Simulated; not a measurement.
# Tl2Ag: one candidate structure

Aim: relax Tl2Ag from this start, AlB2 type (P6/mmm, No. 191), and see where it ends.

Program: an electronic-structure code. Level of theory: DFT PBE, scalar-relativistic, plane waves, PAW. These are calculated values, not measurements.

1 further run of the same task is left out (it didn't finish).

### Step 1. The starting structure

Symmetry: P6/mmm, No. 191, hexagonal system. Conventional cell: a = 4.272 Å, b = 4.272 Å, c = 4.612 Å, α = 90.00°, β = 90.00°, γ = 120.00°. Tl (site symmetry -6m2) has 3 Tl at 2.47 Å as nearest neighbours. Around Ag (site symmetry 6/mmm) lie 12 Tl at 3.38 Å.

Coordinates:

```xyz
3
Lattice="4.2716 0.0000 0.0000 -2.1358 3.6993 0.0000 0.0000 0.0000 4.6122" Properties=species:S:1:pos:R:3 pbc="T T T"
Tl    0.0000    2.4662    2.3061
Tl    2.1358    1.2331    2.3061
Ag    0.0000    0.0000    0.0000
```

### Step 2. Quick check of gap, pressure and forces

Input file input.yaml:

```yaml
crystal:
  lattice:
    - [4.2715986072, 0.0, 0.0]
    - [-2.1357993036, 3.6993129086, 0.0]
    - [0.0, 0.0, 4.6121911871]
  atoms:
    - { symbol: Tl, position: [0.3333333333, 0.6666666667, 0.5] }
    - { symbol: Tl, position: [0.6666666667, 0.3333333333, 0.5] }
    - { symbol: Ag, position: [0.0, 0.0, 0.0] }
basis:
  ecutwfc: 420
kpoints:
  mp_grid: { grid: [6, 6, 4] }
hamiltonian:
  xc: pbe
scf:
  occupations: { method: gaussian, width: 0.1 }
  lower_state_search: "off"
output:
  forces: true
  stress: true
  eigenvalues: true
```

The run is started by

```console
$ dft run input.yaml --threads 1 --pin off --max-ram 2560MiB --backend cpu --events-out ev --progress --plain --runs-dir out
```

What it wrote, shortened:

```text
Warning: RAYON_NUM_THREADS=1 ignored (pool sized by the plan → 1); use --threads N
[...]
Pseudopotentials: kind: paw
Pseudopotential: Tl, paw, valence charge 13, recommended cutoff 420 eV (normal), Tl.paw
Pseudopotential: Ag, paw, valence charge 19, recommended cutoff 420 eV (normal), Ag.paw
Functional definition: PBE
[...]
Crystal: 3 atoms, lattice volume = 72.882 Å³
Basis set: ecut = 420 eV, 1413 PW (Γ), exchange–correlation on 60×60×64 points (8 copies of the dense FFT grid, shifted against one another)
Bands: 27, of which v1, the nominal top of the filled ones, is band 23 counted from 1 (22 counted from 0)
Symmetry: 24 space group operations
Space group: P6/mmm (ITA 191), of the structure as read, at distance tolerance 4.2e-5 Å
k-points: 21 of 144
[...]
SCF iter   1: F=—  HF=-30475.021731 eV  |F-HF|=—  |Δ(HF+E_count)|=         —  Δρ=2.64e-3  dr2=6.48e-3  ethr=1.77e-3  ⟨swp⟩=6.3  Hψ=2368  notcnv=0
[...]
SCF iter   7: F=-30475.022836 eV  HF=-30475.022836 eV  |F-HF|=1.72e-8  |Δ(HF+E_count)|=   1.18e-7  Δρ=9.93e-6  dr2=9.78e-8  ethr=2.22e-10  ⟨swp⟩=5.7  Hψ=2648  notcnv=0
[...]
SCF converged after 7 iterations
Free energy (F): -30475.022836 eV
[...]
E sigma→0 (E₀):  -30475.019381 eV
Entropy (-TS):   -0.006911 eV (-2.304 meV/atom)
Fermi energy:    12.310850 eV
[...]
--- Forces (eV/Å), atoms counted from 1 ---
  atom   1  Tl     0.00000000    -0.00000000     0.00000000
  atom   2  Tl    -0.00000000     0.00000000     0.00000000
  atom   3  Ag     0.00000000     0.00000000     0.00000000
[...]
--- Stress (GPa, compression-positive) ---
       37.850835       0.000000       0.000000
        0.000000      37.850835       0.000000
        0.000000       0.000000      -2.855688
  P = ⅓ Tr σ = 24.2820 GPa (242.820 kbar)
--- Band table (eV; the first three rows and the last of 21) ---
  k-point 0: bands = ["-79.4226", "-42.9323", "-42.9140", "-42.9140", "-1.5391", "-0.8011", "-0.8011", "-0.5342", "-0.5342", "0.0066", "0.0066", "0.8092", "0.8092", "0.9744", "1.7862", "8.0147", "8.0748", "8.0748", "8.2153", "8.2153", "10.9209", "12.7328", "14.2201", "14.8023", "14.8023", [...]
[...]
```

Run time: 2 s. Hardware: 1 thread of Arm Neoverse V2, shared host; peak memory 0.33 GiB.

From the probe: pressure 24.3 GPa, largest force 0.00 eV/Å, gap on this mesh none (metal). Stress or forces are large, so a loose relaxation on a coarse mesh comes first.

### Step 3. A loose first relaxation

input.yaml: that of step 2 with these lines changed.

```diff
@@ -22 +22,6 @@
   eigenvalues: true
+relax:
+  adjacent_minimum: "off"
+  f_tol: 0.04
+  max_steps: 70
+  cell: { stress_tol: 0.4 }
```

The run is started by

```console
$ dft run input.yaml --threads 1 --pin off --max-ram 2560MiB --backend cpu --events-out ev --progress --plain --runs-dir out
```

What it wrote:

```text
Warning: RAYON_NUM_THREADS=1 ignored (pool sized by the plan → 1); use --threads N
Engine: dft, aarch64-unknown-linux-gnu
[... 4 set-up lines as earlier in the session ...]
  parameter kappa = 0.804
  parameter beta = 0.06672455060314922
  exchange = pbe_x(kappa = kappa, mu = beta*pi^2/3)
  correlation = pbe_c(beta = beta)
Crystal: 3 atoms, lattice volume = 72.882 Å³
Basis set: ecut = 420 eV, 1413 PW (Γ), exchange–correlation on 60×60×64 points (8 copies of the dense FFT grid, shifted against one another)
Bands: 27, of which v1, the nominal top of the filled ones, is band 23 counted from 1 (22 counted from 0)
[... 2 set-up lines as earlier in the session ...]
k-points: 21 of 144
Non-local potential: Tl, projectors of the file, l = 0: 2, l = 1: 2, l = 2: 2, l = 3: 1
Non-local potential: Ag, projectors of the file, l = 0: 3, l = 1: 2, l = 2: 2, l = 3: 1
PAW form: soft (Blöchl's): semilocal exchange-correlation on the pseudo side does not see the compensation charge
PAW one-centre angular grid: Tl, 590 points (default); XC on 64 Gauss nodes
PAW one-centre angular grid: Ag, 590 points (default); XC on 64 Gauss nodes
Initial density: superposition of atomic densities (neutral atoms: chi_scale 0, normalization atom), corrected by the library's trained network
Initial wavefunctions: pseudopotential atomic-orbital guess
Functional: x = pbe(κ = 0.804, μ = 0.2195149727645171), c = pbe(β = 0.06672455060314922)
SCF iter   1: F=—  HF=-30475.021731 eV  |F-HF|=—  |Δ(HF+E_count)|=         —  Δρ=2.64e-3  dr2=6.48e-3  ethr=1.77e-3  ⟨swp⟩=6.3  Hψ=2368  notcnv=0
preconditioner: auto → Kerker (q_TF=auto, 2.518 Å⁻¹)  [metal: Δε(μ)=0.031 eV  Ē_g=12.553 eV  σ=0.100 eV  W_gap=0.17  n_scr=20 (ndim 8)  ℏωp=26.5 eV  f_vac=0.000  D(μ)=1.59/eV (n_scr^D=8)]
SCF iter   2: F=—  HF=-30475.023006 eV  |F-HF|=—  |Δ(HF+E_count)|=   1.27e-3  Δρ=1.39e-3  dr2=2.27e-3  ethr=1.44e-5  ⟨swp⟩=2.0  Hψ=990  notcnv=0
SCF iter   3: F=—  HF=-30475.022850 eV  |F-HF|=—  |Δ(HF+E_count)|=   1.56e-4  Δρ=4.99e-4  dr2=4.23e-4  ethr=5.03e-6  ⟨swp⟩=2.5  Hψ=836  notcnv=0
SCF iter   4: F=—  HF=-30475.022829 eV  |F-HF|=—  |Δ(HF+E_count)|=   2.07e-5  Δρ=2.40e-4  dr2=6.72e-5  ethr=9.39e-7  ⟨swp⟩=2.0  Hψ=715  notcnv=0
SCF iter   5: F=—  HF=-30475.022837 eV  |F-HF|=—  |Δ(HF+E_count)|=   8.20e-6  Δρ=1.14e-4  dr2=9.59e-6  ethr=1.49e-7  ⟨swp⟩=2.0  Hψ=987  notcnv=0
SCF iter   6: F=—  HF=-30475.022836 eV  |F-HF|=—  |Δ(HF+E_count)|=   8.15e-7  Δρ=3.11e-5  dr2=8.43e-7  ethr=2.13e-8  ⟨swp⟩=2.2  Hψ=995  notcnv=0
SCF iter   7: F=-30475.022836 eV  HF=-30475.022836 eV  |F-HF|=1.72e-8  |Δ(HF+E_count)|=   1.18e-7  Δρ=9.93e-6  dr2=9.78e-8  ethr=2.22e-10  ⟨swp⟩=5.7  Hψ=2650  notcnv=0
SCF 1 converged in 7 iterations: F = -30475.022836 eV  dr2 = 9.78e-8
relax step   1: F+E_penalty+E_count = -30475.02283640 eV  Δ(F+E_penalty+E_count) = +0.000e0 eV  max|allowed force component| = 1.480e-16 eV/Å  Δτ_max = 0.0000 Å  P = +24.282 GPa  Ω = 72.882 Å³  (7 SCF iters, dr2 threshold 1.00e-7 eV, accepted)
Crystal: 3 atoms, lattice volume = 79.690 Å³
Basis set: ecut = 420 eV, 1545 PW (Γ), exchange–correlation on 60×60×64 points (8 copies of the dense FFT grid, shifted against one another)
Initial density: handed on by an earlier stage of this run
Initial wavefunctions: those handed on with the density
iter 1 solved again at ethr=9.18e-5 eV; its pass at ethr=3.10e-3 eV (dr2=4.13e-2 eV) is discarded
SCF iter   1: F=—  HF=-30476.310085 eV  |F-HF|=—  |Δ(HF+E_count)|=         —  Δρ=5.63e-3  dr2=4.20e-2  ethr=9.18e-5  ⟨swp⟩=1.0  Hψ=3326  notcnv=0
preconditioner: auto → Kerker (q_TF=auto, 2.480 Å⁻¹)  [metal: Δε(μ)=0.102 eV  Ē_g=11.985 eV  σ=0.100 eV  W_gap=0.44  n_scr=20 (ndim 8)  ℏωp=25.3 eV  f_vac=0.000  D(μ)=1.57/eV (n_scr^D=8)]
SCF iter   2: F=—  HF=-30476.302033 eV  |F-HF|=—  |Δ(HF+E_count)|=   8.05e-3  Δρ=2.73e-3  dr2=9.94e-3  ethr=9.18e-5  ⟨swp⟩=2.0  Hψ=676  notcnv=0
SCF iter   3: F=—  HF=-30476.299891 eV  |F-HF|=—  |Δ(HF+E_count)|=   2.14e-3  Δρ=1.11e-3  dr2=2.08e-3  ethr=2.21e-5  ⟨swp⟩=1.2  Hψ=571  notcnv=0
SCF iter   4: F=—  HF=-30476.299427 eV  |F-HF|=—  |Δ(HF+E_count)|=   4.65e-4  Δρ=2.94e-4  dr2=8.35e-5  ethr=4.61e-6  ⟨swp⟩=2.0  Hψ=704  notcnv=0
SCF iter   5: F=—  HF=-30476.299444 eV  |F-HF|=—  |Δ(HF+E_count)|=   1.78e-5  Δρ=9.61e-5  dr2=9.85e-6  ethr=1.86e-7  ⟨swp⟩=2.0  Hψ=831  notcnv=0
SCF iter   6: F=—  HF=-30476.299445 eV  |F-HF|=—  |Δ(HF+E_count)|=   5.61e-7  Δρ=2.73e-5  dr2=9.72e-7  ethr=2.19e-8  ⟨swp⟩=2.0  Hψ=991  notcnv=0
SCF iter   7: F=-30476.299445 eV  HF=-30476.299445 eV  |F-HF|=8.85e-9  |Δ(HF+E_count)|=   1.02e-7  Δρ=7.15e-6  dr2=8.46e-8  ethr=6.67e-10  ⟨swp⟩=6.2  Hψ=2215  notcnv=0
SCF 2 converged in 7 iterations: F = -30476.299445 eV  dr2 = 8.46e-8
relax step   2: F+E_penalty+E_count = -30476.29944515 eV  Δ(F+E_penalty+E_count) = -1.277e0 eV  max|allowed force component| = 1.850e-16 eV/Å  Δτ_max = 0.0000 Å  P = +11.650 GPa  Ω = 79.690 Å³  energy of the carried Pulay correction = -3.394e-3 eV  (7 SCF iters, dr2 threshold 3.00e-7 eV, accepted)
Crystal: 3 atoms, lattice volume = 84.184 Å³
Basis set: ecut = 420 eV, 1629 PW (Γ), exchange–correlation on 60×60×64 points (8 copies of the dense FFT grid, shifted against one another)
iter 1 solved again at ethr=5.16e-5 eV; its pass at ethr=3.10e-3 eV (dr2=2.32e-2 eV) is discarded
SCF iter   1: F=—  HF=-30477.051442 eV  |F-HF|=—  |Δ(HF+E_count)|=         —  Δρ=4.72e-3  dr2=2.37e-2  ethr=5.16e-5  ⟨swp⟩=1.8  Hψ=3265  notcnv=0
preconditioner: auto → Kerker (q_TF=auto, 2.458 Å⁻¹)  [metal: Δε(μ)=0.069 eV  Ē_g=11.588 eV  σ=0.100 eV  W_gap=0.38  n_scr=20 (ndim 8)  ℏωp=24.6 eV  f_vac=0.000  D(μ)=2.24/eV (n_scr^D=20)]
SCF iter   2: F=—  HF=-30477.047926 eV  |F-HF|=—  |Δ(HF+E_count)|=   3.52e-3  Δρ=2.73e-3  dr2=7.51e-3  ethr=5.16e-5  ⟨swp⟩=2.0  Hψ=638  notcnv=0
SCF iter   3: F=—  HF=-30477.046944 eV  |F-HF|=—  |Δ(HF+E_count)|=   9.82e-4  Δρ=8.46e-4  dr2=1.23e-3  ethr=1.67e-5  ⟨swp⟩=2.0  Hψ=916  notcnv=0
SCF iter   4: F=—  HF=-30477.046741 eV  |F-HF|=—  |Δ(HF+E_count)|=   2.03e-4  Δρ=2.91e-4  dr2=1.08e-4  ethr=2.73e-6  ⟨swp⟩=2.0  Hψ=709  notcnv=0
SCF iter   5: F=—  HF=-30477.046746 eV  |F-HF|=—  |Δ(HF+E_count)|=   4.74e-6  Δρ=9.65e-5  dr2=1.71e-5  ethr=2.40e-7  ⟨swp⟩=2.0  Hψ=735  notcnv=0
SCF iter   6: F=—  HF=-30477.046744 eV  |F-HF|=—  |Δ(HF+E_count)|=   1.92e-6  Δρ=3.67e-5  dr2=2.48e-6  ethr=3.81e-8  ⟨swp⟩=2.0  Hψ=743  notcnv=0
SCF iter   7: F=-30477.046744 eV  HF=-30477.046744 eV  |F-HF|=7.80e-8  |Δ(HF+E_count)|=   1.58e-7  Δρ=1.25e-5  dr2=2.59e-7  ethr=6.67e-10  ⟨swp⟩=3.0  Hψ=2223  notcnv=0
SCF 3 converged in 7 iterations: F = -30477.046744 eV  dr2 = 2.59e-7
relax step   3: F+E_penalty+E_count = -30477.04674426 eV  Δ(F+E_penalty+E_count) = -7.473e-1 eV  max|allowed force component| = 3.084e-16 eV/Å  Δτ_max = 0.0000 Å  P = +5.794 GPa  Ω = 84.184 Å³  energy of the carried Pulay correction = -5.700e-3 eV  (7 SCF iters, dr2 threshold 3.00e-7 eV, accepted)
[... from here on, the SCF cycles and remarks between the steps are left out ...]
relax step   4: F+E_penalty+E_count = -30477.49446476 eV  Δ(F+E_penalty+E_count) = -4.477e-1 eV  max|allowed force component| = 7.401e-17 eV/Å  Δτ_max = 0.0000 Å  P = +2.220 GPa  Ω = 86.638 Å³  energy of the carried Pulay correction = -7.135e-3 eV  (7 SCF iters, dr2 threshold 3.00e-7 eV, accepted)
relax step   5: F+E_penalty+E_count = -30477.71827535 eV  Δ(F+E_penalty+E_count) = -2.238e-1 eV  max|allowed force component| = 5.705e-17 eV/Å  Δτ_max = 0.0000 Å  P = +0.239 GPa  Ω = 86.438 Å³  energy of the carried Pulay correction = -7.436e-3 eV  (6 SCF iters, dr2 threshold 3.00e-7 eV, accepted)
relax step   6: F+E_penalty+E_count = -30477.85513387 eV  Δ(F+E_penalty+E_count) = -1.369e-1 eV  max|allowed force component| = 4.857e-17 eV/Å  Δτ_max = 0.0000 Å  P = -0.674 GPa  Ω = 84.038 Å³  energy of the carried Pulay correction = -6.783e-3 eV  (6 SCF iters, dr2 threshold 3.00e-7 eV, accepted)
relax step   7: F+E_penalty+E_count = -30477.95082951 eV  Δ(F+E_penalty+E_count) = -9.570e-2 eV  max|allowed force component| = 2.448e-17 eV/Å  Δτ_max = 0.0000 Å  P = -0.633 GPa  Ω = 80.381 Å³  energy of the carried Pulay correction = -5.509e-3 eV  (6 SCF iters, dr2 threshold 3.00e-7 eV, accepted)
relax step   8: F+E_penalty+E_count = -30478.05529090 eV  Δ(F+E_penalty+E_count) = -1.045e-1 eV  max|allowed force component| = 1.388e-17 eV/Å  Δτ_max = 0.0000 Å  P = +0.030 GPa  Ω = 76.321 Å³  energy of the carried Pulay correction = -3.940e-3 eV  (6 SCF iters, dr2 threshold 3.00e-7 eV, accepted)
relax step   9: F+E_penalty+E_count = -30478.09143833 eV  Δ(F+E_penalty+E_count) = -3.615e-2 eV  max|allowed force component| = 7.401e-17 eV/Å  Δτ_max = 0.0000 Å  P = +1.546 GPa  Ω = 72.434 Å³  energy of the carried Pulay correction = -2.333e-3 eV  (6 SCF iters, dr2 threshold 3.00e-7 eV, accepted)
relax step  10: F+E_penalty+E_count = -30478.09763649 eV  Δ(F+E_penalty+E_count) = -6.198e-3 eV  max|allowed force component| = 1.295e-16 eV/Å  Δτ_max = 0.0000 Å  P = +0.029 GPa  Ω = 74.820 Å³  energy of the carried Pulay correction = -3.382e-3 eV  (6 SCF iters, dr2 threshold 3.00e-7 eV, accepted)
relax step  11: F+E_penalty+E_count = -30478.10384022 eV  Δ(F+E_penalty+E_count) = -6.204e-3 eV  max|allowed force component| = 7.093e-17 eV/Å  Δτ_max = 0.0000 Å  P = -0.321 GPa  Ω = 74.394 Å³  energy of the carried Pulay correction = -3.264e-3 eV  (5 SCF iters, dr2 threshold 3.00e-7 eV, accepted)
relax step  12: F+E_penalty+E_count = -30478.10474862 eV  Δ(F+E_penalty+E_count) = -9.084e-4 eV  max|allowed force component| = 9.252e-18 eV/Å  Δτ_max = 0.0000 Å  P = +0.096 GPa  Ω = 74.178 Å³  energy of the carried Pulay correction = -3.137e-3 eV  (4 SCF iters, dr2 threshold 3.00e-7 eV, accepted)
relax step  13: F+E_penalty+E_count = -30478.27500552 eV  Δ(F+E_penalty+E_count) = -1.703e-1 eV  max|allowed force component| = 1.850e-17 eV/Å  Δτ_max = 0.0000 Å  P = +3.738 GPa  Ω = 74.178 Å³  stress off target by 5.56e0 GPa  SCF on the basis re-selected at this cell (its energy is not comparable with the rows above)  (7 SCF iters)
relax step  14: F+E_penalty+E_count = -30478.36252875 eV  Δ(F+E_penalty+E_count) = -8.752e-2 eV  max|allowed force component| = 1.480e-16 eV/Å  Δτ_max = 0.0000 Å  P = +1.560 GPa  Ω = 77.712 Å³  energy of the carried Pulay correction = -1.114e-3 eV  (6 SCF iters, dr2 threshold 3.00e-7 eV, accepted)
relax step  15: F+E_penalty+E_count = -30478.41736236 eV  Δ(F+E_penalty+E_count) = -5.483e-2 eV  max|allowed force component| = 1.295e-16 eV/Å  Δτ_max = 0.0000 Å  P = +0.693 GPa  Ω = 80.345 Å³  energy of the carried Pulay correction = -1.879e-3 eV  (6 SCF iters, dr2 threshold 3.00e-7 eV, accepted)
relax step  16: F+E_penalty+E_count = -30478.42181836 eV  Δ(F+E_penalty+E_count) = -4.456e-3 eV  max|allowed force component| = 1.295e-16 eV/Å  Δτ_max = 0.0000 Å  P = +0.064 GPa  Ω = 82.138 Å³  energy of the carried Pulay correction = -2.383e-3 eV  (5 SCF iters, dr2 threshold 3.00e-7 eV, accepted)
Basis set: ecut = 420 eV, 1583 PW (Γ), exchange–correlation on 80×80×48 points (8 copies of the dense FFT grid, shifted against one another)
iter 1 solved again at ethr=2.55e-8 eV; its pass at ethr=3.10e-3 eV (dr2=1.15e-5 eV) is discarded
SCF iter   1: F=—  HF=-30478.423498 eV  |F-HF|=—  |Δ(HF+E_count)|=         —  Δρ=2.58e-4  dr2=5.10e-6  ethr=2.55e-8  ⟨swp⟩=3.8  Hψ=3840  notcnv=0
preconditioner: auto → Resta (q_TF=auto, 2.468 Å⁻¹)  ε∞=5.8  [insulator: Δε(μ)=0.267 eV  Ē_g=11.342 eV  σ=0.100 eV  W_gap=0.87  n_scr=26 (ndim 8)  ℏωp=24.9 eV  f_vac=0.000  D(μ)=0.72/eV (n_scr^D=0)  ε∞_Penn≈5.8]
SCF iter   2: F=—  HF=-30478.423692 eV  |F-HF|=—  |Δ(HF+E_count)|=   1.94e-4  Δρ=1.30e-4  dr2=1.13e-6  ethr=1.13e-8  ⟨swp⟩=2.5  Hψ=884  notcnv=0
SCF iter   3: F=—  HF=-30478.423747 eV  |F-HF|=—  |Δ(HF+E_count)|=   5.47e-5  Δρ=1.66e-5  dr2=3.99e-8  ethr=2.50e-9  ⟨swp⟩=2.0  Hψ=955  notcnv=0
SCF iter   4: F=—  HF=-30478.423747 eV  |F-HF|=—  |Δ(HF+E_count)|=   7.77e-7  Δρ=3.29e-6  dr2=6.93e-9  ethr=8.86e-11  ⟨swp⟩=2.0  Hψ=1042  notcnv=0
SCF iter   5: F=-30478.423747 eV  HF=-30478.423747 eV  |F-HF|=1.01e-9  |Δ(HF+E_count)|=   1.72e-9  Δρ=7.15e-7  dr2=3.25e-10  ethr=4.27e-12  ⟨swp⟩=4.6  Hψ=1832  notcnv=0
SCF 17 converged in 5 iterations: F = -30478.423747 eV  dr2 = 3.25e-10
relax step  17: F+E_penalty+E_count = -30478.42374728 eV  Δ(F+E_penalty+E_count) = -1.929e-3 eV  max|allowed force component| = 7.401e-17 eV/Å  Δτ_max = 0.0000 Å  P = +0.054 GPa  Ω = 82.138 Å³  stress off target by 2.30e-1 GPa  SCF on the basis re-selected at this cell (its energy is not comparable with the rows above)  (5 SCF iters)
basis re-selected at this cell: Δ(F+E_penalty+E_count) = -1.929e-3 eV, ΔP = -0.010 GPa vs the last step (what re-selecting the basis moved, of the pressure what is left beyond the Pulay correction that the steps carried, after the strain that the cell walked since its last selection, with what the two solves' SCF thresholds leave and, on support functions, any second-order correction that the steps lacked; it is no measure of the basis error at this ecutwfc). The dense FFT grid was sized anew with the basis: this SCF ran on 40×40×24 points, the steps before it on 36×36×24, so part of this shift can come from that change (see relax.cell in the input reference). This SCF's stress stands 2.30e-1 GPa from its target on what of the cell is left free (relax.cell.stress_tol is 4.00e-1 GPa) and its largest allowed force component is 7.40e-17 eV/Å (relax.f_tol is 4.00e-2 eV/Å): within both
SCF converged after 5 iterations
Free energy (F): -30478.423747 eV
Harris-Foulkes:  -30478.423747 eV  (|F-HF|=1.01e-9)
Internal energy: -30478.420162 eV  (E = F + TS)
E sigma→0 (E₀):  -30478.421955 eV
Entropy (-TS):   -0.003585 eV (-1.195 meV/atom)
Fermi energy:    10.541283 eV
--- Per-component energies (eV) ---
  E_band       = -340.135968
  E_kinetic    = 1194.061009
  E_local      = -4810.561833  (includes V_loc(G=0)·N_el)
  E_nonlocal   = 715.447751
  E_hartree    = 2018.850359
  E_xc         = -645.008717
  E_vxc        = -517.314898  (∫ρ·V_xc dr)
  E_paw        = -24231.743903  (= ΣΔE_a)
  E_vpaw       = -959.469371  (= ΣTr[D̂ρ^β])
  E_aug_tail   = 0.000373  (compensation charges beyond the density's cutoff)
  E_ewald      = -4719.465202
  E_smearing   = -0.003585  (= −TS)
  E_closure    = 0.000000  (closes the sum)
  Σ components = -30478.423747   (vs F -30478.423747, Δ=0.00e0)
--- Forces (eV/Å), atoms counted from 1 ---
  atom   1  Tl     0.00000000    -0.00000000     0.00000000
  atom   2  Tl     0.00000000     0.00000000     0.00000000
  atom   3  Ag     0.00000000    -0.00000000     0.00000000
  max |Σ_I F_I| component: 9.25e-18 eV/Å
--- Stress (GPa, compression-positive) ---
       -0.034520       0.000000       0.000000
        0.000000      -0.034520       0.000000
        0.000000       0.000000       0.229602
  P = ⅓ Tr σ = 0.0535 GPa (0.535 kbar)
--- Band table (eV; the first three rows and the last of 21) ---
  k-point 0: bands = ["-81.1148", "-44.6024", "-44.6024", "-44.5868", "-1.7362", "-1.5500", "-1.1282", "-1.1282", "-0.9361", "-0.9361", "-0.7769", "-0.7769", "-0.6155", "-0.6155", "1.0906", "5.7128", "5.8653", "6.1886", "6.1886", "6.9452", "6.9452", "10.3320", "10.3555", "10.3555", "11.2731", "11.2731", "18.6506"]
  k-point 1: bands = ["-81.1135", "-44.6088", "-44.6006", "-44.6006", "-1.2407", "-1.1209", "-1.1209", "-1.0445", "-1.0445", "-0.9152", "-0.9152", "-0.9077", "-0.8298", "-0.8298", "2.1903", "6.4215", "6.4218", "6.4218", "6.4868", "6.4868", "6.7746", "10.8603", "11.2716", "11.2716", "12.6812", "12.6812", "13.0870"]
  k-point 2: bands = ["-81.1123", "-44.6307", "-44.5988", "-44.5988", "-1.3475", "-1.3475", "-1.0665", "-1.0665", "-1.0513", "-1.0513", "-0.8588", "-0.8588", "-0.8269", "-0.2441", "5.0112", "6.1179", "6.1179", "6.4090", "6.6169", "6.6169", "8.3895", "9.3993", "11.6602", "12.7044", "12.7044", "13.9169", "15.1854"]
  k-point 20: bands = ["-81.1123", "-44.6307", "-44.5988", "-44.5988", "-1.4011", "-1.2724", "-1.2144", "-1.2144", "-1.0488", "-1.0488", "-1.0182", "-0.5917", "-0.4147", "-0.4147", "5.5364", "5.5364", "6.5309", "6.5309", "7.0668", "7.2792", "7.2792", "9.4451", "9.4451", "9.9400", "12.3750", "15.8671", "15.8671"]
--- Relaxed structure (15 steps of the walk, 15 accepted, 2 SCFs on fresh bases) ---
  F+E_penalty+E_count = -30478.42374728 eV   max|allowed force component| = 7.401e-17 eV/Å   (the final SCF, on the basis selected at the relaxed cell)
  cell:  # Å, volume = 82.1382 Å³
    - [5.575120965165341, 3.610766640330595e-34, 0.0]
    - [-2.7875604825826703, 4.828196385004404, 0.0]
    - [0.0, 0.0, 3.051446306414507]
  atoms:
    - { symbol: Tl, position: [0.3333333333333333, 0.6666666666666666, 0.49999999999999994] }
    - { symbol: Tl, position: [0.6666666666666666, 0.3333333333333333, 0.49999999999999994] }
    - { symbol: Ag, position: [2.9996277647106448e-34, 1.8944720948345576e-34, 0.0] }
```

Run time: 35 s. Hardware: 1 thread of Arm Neoverse V2, shared host; peak memory 0.36 GiB.

Step by step:

```csv
step,energy from step 1 (eV/cell),largest force component (eV/Å),pressure (GPa),volume (Å³)
1,0.0000,0.0000,24.28,72.88
2,-1.2766,0.0000,11.65,79.69
3,-2.0239,0.0000,5.79,84.18
4,-2.4716,0.0000,2.22,86.64
5,-2.6954,0.0000,0.24,86.44
6,-2.8323,0.0000,-0.67,84.04
7,-2.9280,0.0000,-0.63,80.38
8,-3.0325,0.0000,0.03,76.32
9,-3.0686,0.0000,1.55,72.43
10,-3.0748,0.0000,0.03,74.82
11,-3.0810,0.0000,-0.32,74.39
12,-3.0819,0.0000,0.10,74.18
13,-3.2522,0.0000,3.74,74.18
14,-3.3397,0.0000,1.56,77.71
15,-3.3945,0.0000,0.69,80.35
16,-3.3990,0.0000,0.06,82.14
17,-3.4009,0.0000,0.05,82.14
```

Step 1 is the start. Steps 13, 17 each repeat the geometry before them on a plane-wave basis chosen anew, so the energy can jump there without any move.

|  | before | after | change |
| --- | --- | --- | --- |
| a (Å) | 4.272 | 5.575 | +30.5 % |
| b (Å) | 4.272 | 5.575 | +30.5 % |
| c (Å) | 4.612 | 3.051 | -33.8 % |
| volume (Å³/atom) | 24.29 | 27.38 | +12.7 % |
| shortest distance (Å) | 2.466 | 3.051 | +23.7 % |
| space group (0.01 Å) | P6/mmm | P6/mmm | same |

The run keeps the 24 symmetry operations of the start, so it could not have lowered the symmetry.

(Part 1 of 2 ends here.)
